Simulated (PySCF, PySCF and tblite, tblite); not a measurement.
# C4H9NOS: a path driven as rotation about a bond, and NMR exchange, part 2 of 2

PySCF and tblite. Atoms count from 0. Earlier steps stand in the parts before.

### 9 Shieldings, end: PBE/pcSseg-1

The job: settings as JSON, then the geometry in Å.

```
{"job": {"kind": "nmr", "xc": "PBE", "basis": "pcSseg-1", "pop": false}, "charge": 0, "multiplicity": 1}
C     -2.148651    -0.699818     0.691449
O     -1.299388     0.407453     0.947773
N     -0.128635     0.389953     0.200763
C     -0.161939     1.189285    -0.999184
C      0.925417    -0.327685     0.623095
C      2.161310    -0.251365    -0.216186
S      0.870152    -1.250213     1.980516
H     -1.651671    -1.641476     0.933481
H     -2.997593    -0.555101     1.354471
H     -2.485788    -0.709776    -0.350172
H      0.637759     1.931187    -0.995363
H     -0.069365     0.569145    -1.895044
H     -1.117739     1.709008    -1.020965
H      1.961691    -0.564224    -1.240576
H      2.915000    -0.905005     0.213173
H      2.549994     0.766543    -0.237499
```

What it wrote:

```text
coarse grid: 13696 points
cycle   1  E = -685.1648374221  dE =  7.826e-01  |g| = 7.330e-01  |ddm| = 3.609e+00
cycle   2  E = -684.6035429809  dE =  5.613e-01  |g| = 1.714e+00  |ddm| = 2.486e+00
cycle   3  E = -685.2492355671  dE = -6.457e-01  |g| = 4.110e-01  |ddm| = 2.041e+00
cycle   4  E = -685.2905180617  dE = -4.128e-02  |g| = 1.390e-01  |ddm| = 6.194e-01
cycle   5  E = -685.2956472432  dE = -5.129e-03  |g| = 5.490e-02  |ddm| = 2.380e-01
cycle   6  E = -685.2963301677  dE = -6.829e-04  |g| = 1.148e-02  |ddm| = 6.380e-02
cycle   7  E = -685.2963500245  dE = -1.986e-05  |g| = 5.218e-03  |ddm| = 1.270e-02
cycle   8  E = -685.2963557726  dE = -5.748e-06  |g| = 1.305e-03  |ddm| = 5.194e-03
final grid: 127128 points
cycle   9  E = -685.3686534962  dE =  1.029e-06  |g| = 2.268e-02  |ddm| = 4.337e-02
cycle  10  E = -685.3679361381  dE =  7.174e-04  |g| = 5.800e-02  |ddm| = 7.318e-02
cycle  11  E = -685.3687341156  dE = -7.980e-04  |g| = 1.167e-02  |ddm| = 6.755e-02
cycle  12  E = -685.3687698062  dE = -3.569e-05  |g| = 1.629e-03  |ddm| = 1.260e-02
cycle  13  E = -685.3687702681  dE = -4.619e-07  |g| = 4.987e-04  |ddm| = 1.733e-03
cycle  14  E = -685.3687703360  dE = -6.787e-08  |g| = 1.176e-04  |ddm| = 7.412e-04
cycle  15  E = -685.3687703390  dE = -2.981e-09  |g| = 5.555e-05  |ddm| = 1.633e-04
cycle  16  E = -685.3687703397  dE = -7.042e-10  |g| = 1.790e-05  |ddm| = 6.900e-05
converged SCF energy = -685.3687703397

GIAO shielding tensors (ppm)
atom      isotropic    diamagn.    paramagn.     s11        s22        s33       span
  0 C      124.156     246.335    -122.179     86.282    107.863    178.322     92.040
  1 O      128.161     391.991    -263.830    -37.401     81.369    340.514    377.915
  2 N       30.665     327.710    -297.045    -95.339     66.292    121.043    216.382
  3 C      141.031     247.619    -106.588    112.549    130.024    180.520     67.971
  4 C       -6.634     254.669    -261.303   -146.631     21.773    104.955    251.586
  5 C      147.338     250.476    -103.138    117.903    144.200    179.910     62.007
  6 S      124.975    1058.211    -933.235   -362.616    135.142    602.400    965.016
  7 H       26.480      30.045      -3.565     21.041     27.433     30.964      9.923
  8 H       28.259      28.751      -0.492     24.912     25.343     34.523      9.611
  9 H       28.189      30.592      -2.403     24.423     26.706     33.439      9.016
 10 H       27.981      30.317      -2.336     24.253     26.753     32.937      8.684
 11 H       28.023      31.080      -3.058     25.020     25.708     33.341      8.321
 12 H       28.100      30.068      -1.967     23.812     27.633     32.856      9.045
 13 H       29.401      31.008      -1.607     25.533     28.921     33.749      8.216
 14 H       28.749      29.073      -0.324     24.056     29.649     32.542      8.486
 15 H       29.144      29.867      -0.723     25.172     28.390     33.869      8.698
```

Wall time 38 s (1 thread of Intel Xeon Platinum 8488C, shared host); peak memory 0.64 GiB.

Key values: HOMO -4.51 eV, LUMO -1.48 eV; dipole 4.94 D.

### 10 Single-point energy, saddle of leg 1: PBE/pcSseg-1

The job: settings as JSON, then the geometry in Å.

```
{"job": {"kind": "sp", "xc": "PBE", "basis": "pcSseg-1", "pop": false}, "charge": 0, "multiplicity": 1}
C     -1.607510    -1.052336     0.175227
O     -1.302320     0.101044     0.936642
N     -0.228149     0.915603     0.527587
C     -0.377250     1.498600    -0.786659
C      1.055288     0.386859     0.825762
C      1.634645    -0.746554     0.039865
S      1.871929     1.067605     2.047810
H     -0.850993    -1.836504     0.274594
H     -2.543430    -1.407344     0.602458
H     -1.764013    -0.820428    -0.882245
H      0.366250     2.288611    -0.875528
H     -0.248064     0.796218    -1.622652
H     -1.370665     1.941187    -0.838471
H      1.231312    -0.796133    -0.969765
H      1.416003    -1.689221     0.546731
H      2.716968    -0.647207    -0.001355
```

What it wrote:

```text
coarse grid: 13696 points
cycle   1  E = -685.1493096866  dE =  7.038e-01  |g| = 6.774e-01  |ddm| = 3.649e+00
cycle   2  E = -684.8657449462  dE =  2.836e-01  |g| = 1.344e+00  |ddm| = 1.887e+00
cycle   3  E = -685.2268243457  dE = -3.611e-01  |g| = 3.509e-01  |ddm| = 1.407e+00
cycle   4  E = -685.2531286554  dE = -2.630e-02  |g| = 7.204e-02  |ddm| = 3.585e-01
cycle   5  E = -685.2523400959  dE =  7.886e-04  |g| = 8.635e-02  |ddm| = 1.722e-01
cycle   6  E = -685.2544895794  dE = -2.149e-03  |g| = 1.993e-02  |ddm| = 1.065e-01
cycle   7  E = -685.2545741537  dE = -8.457e-05  |g| = 5.444e-03  |ddm| = 2.152e-02
cycle   8  E = -685.2545809931  dE = -6.839e-06  |g| = 8.262e-04  |ddm| = 6.622e-03
final grid: 127128 points
cycle   9  E = -685.3275099480  dE = -1.902e-05  |g| = 2.198e-02  |ddm| = 4.418e-02
cycle  10  E = -685.3269477208  dE =  5.622e-04  |g| = 5.329e-02  |ddm| = 5.821e-02
cycle  11  E = -685.3275758160  dE = -6.281e-04  |g| = 1.164e-02  |ddm| = 5.314e-02
cycle  12  E = -685.3276129972  dE = -3.718e-05  |g| = 2.322e-03  |ddm| = 1.234e-02
cycle  13  E = -685.3276140141  dE = -1.017e-06  |g| = 5.668e-04  |ddm| = 2.471e-03
cycle  14  E = -685.3276141116  dE = -9.749e-08  |g| = 1.103e-04  |ddm| = 8.497e-04
cycle  15  E = -685.3276141145  dE = -2.885e-09  |g| = 4.322e-05  |ddm| = 1.944e-04
cycle  16  E = -685.3276141148  dE = -3.547e-10  |g| = 1.597e-05  |ddm| = 5.932e-05
converged SCF energy = -685.3276141148
```

Run time: 28 s. Hardware: 1 thread of Intel Xeon Platinum 8488C, shared host; peak memory 0.53 GiB.

This run: HOMO -4.89 eV, LUMO -3.20 eV; dipole 3.98 D.

### 11 Barriers, rates and exchange

The job: settings as JSON, then the geometry in Å.

```
{"job": {"smiles": "CON(C)C(C)=S", "charge": 0, "mult": 1, "motion": "rotation", "what": "amide", "atoms": [4, 2], "drives": [{"terms": [["t", [5, 4, 2, 1], 0.25], ["t", [5, 4, 2, 3], 0.25], ["t", [6, 4, 2, 1], 0.25], ["t", [6, 4, 2, 3], 0.25]], "by": 180, "n": 12}], "flip": [4, 2], "study": "path", "level": {"kind": "nmr", "xc": "PBE", "basis": "pcSseg-1"}, "fields": [80, 90, 700], "first": 5, "seed": 279, "kind": "path"}, "charge": 0, "multiplicity": 1}
C     -1.583750    -1.139529    -0.320619
O     -0.963973    -0.333635     0.668794
N     -0.056523     0.578528     0.134368
C     -0.609942     1.799720    -0.392729
C      1.255701     0.308356     0.135066
C      1.700650    -0.969839     0.767767
S      2.314392     1.368590    -0.539227
H     -0.846249    -1.705207    -0.896277
H     -2.222581    -1.823796     0.232745
H     -2.192125    -0.536843    -1.001072
H     -0.016397     2.643672    -0.040430
H     -0.593322     1.800715    -1.485737
H     -1.632062     1.894471    -0.032611
H      1.482980    -1.814744     0.113335
H      1.182347    -1.129032     1.712014
H      2.773255    -0.932481     0.933203
```

What it wrote:

```text
stationary points (kcal/mol above the start)
  n  kind          group   xTB      DFT    lowest mode
  0  minimum      C1       0.00     0.00      55.7
  1  saddle       C1      23.41    29.82    -109.2
  2  saddle       C1      18.15    22.64     -95.3
  3  minimum      C1       2.86     4.13      76.7

GFN2-xTB energies: T/K, barrier G, reaction G (kcal/mol), k forward, k back (1/s)
 150.00    18.05     3.17   1.56e-14   6.57e-10
 200.00    18.22     3.21   5.09e-08   0.000164
 250.00    18.40     3.24   0.000428      0.293
 298.15    18.57     3.27      0.151       37.6
 350.00    18.76     3.30         14    1.6e+03
 400.00    18.94     3.31        372   2.41e+04
 500.00    19.31     3.34   3.81e+04    1.1e+06

PBE/pcSseg-1 + D3(BJ) energies: T/K, barrier G, reaction G (kcal/mol), k forward, k back (1/s)
 150.00    22.54     4.45   4.52e-21   1.35e-14
 200.00    22.71     4.48   6.36e-13   5.03e-08
 250.00    22.89     4.51   5.11e-08   0.000453
 298.15    23.06     4.54   7.75e-05      0.165
 350.00    23.25     4.57     0.0221       15.7
 400.00    23.43     4.59       1.31        421
 500.00    23.79     4.61        415   4.31e+04
```

Barriers by level (kcal/mol; entropies in cal/(mol K)). Zero-point and thermal terms come from xTB in every row. ΔG‡ leaves symmetry out; the rate counts one path and all 2 saddles; effective ΔG‡, where given, is the barrier that would give that rate by Eyring's equation alone:

```
                level    ΔE‡  with zero-point    ΔH‡   ΔS‡  ΔG‡ (298 K)  ΔE of reaction  k at 298 K (1/s)  effective ΔG‡
             GFN2-xTB  18.15            17.67  16.94  -5.5        18.57            2.86              0.15          18.57
PBE/pcSseg-1 + D3(BJ)  22.64            22.15  21.43  -5.5        23.06            4.13           7.7e-05          23.06
```

Sites that the driver pairs across this motion, and where their lines would merge (no couplings; faster rotations or exchange between molecules can average them sooner):

```
nucleus                            sites: shielding (ppm)  proton frequency (MHz)  spread (Hz)  coalescence (K)  lines at 298 K
    17O                        O1: 142.0; O1 (end): 128.2                     700         1317        not given               –
    13C                        C5: 152.7; C5 (end): 147.3                     700          940        not given               –
    13C                        C0: 119.3; C0 (end): 124.2                     700          854        not given               –
    13C                          C4: -8.5; C4 (end): -6.6                     700          334        not given               –
    15N                          N2: 28.0; N2 (end): 30.7                     700          193        not given               –
     1H  H10, H11, H12: 27.83; H10, H11, H12 (end): 28.04                     700          144        not given               –
     1H        H7, H8, H9: 27.83; H7, H8, H9 (end): 27.64                     700          128        not given               –
     1H  H13, H14, H15: 28.97; H13, H14, H15 (end): 29.10                     700           88        not given               –
```

A dash: the driver gave no coalescence for this row (it judged the minor form too scarce).

Rows that set an atom against itself at the end compare its shielding in the two forms.

Lines of quadrupolar nuclei are broad, so their coalescence could hardly be seen.

### 12 What came out

The summary covers parts 1 to 2.

```
                       quantity                               value
barrier (PBE/pcSseg-1 + D3(BJ))  ΔE‡ 22.6, ΔG‡(298 K) 23.1 kcal/mol
             barrier (GFN2-xTB)                   ΔE‡ 18.1 kcal/mol
                  rate at 298 K                         7.7e-05 s⁻¹
                end of the path         4.1 kcal/mol from the start
```

What this shows: DFT puts the top 22.6 kcal/mol above the start (xTB: 18.1); the rate from the DFT barrier is 7.7e-05 s⁻¹ at 298 K. An error of 1.4 kcal/mol changes that rate tenfold.
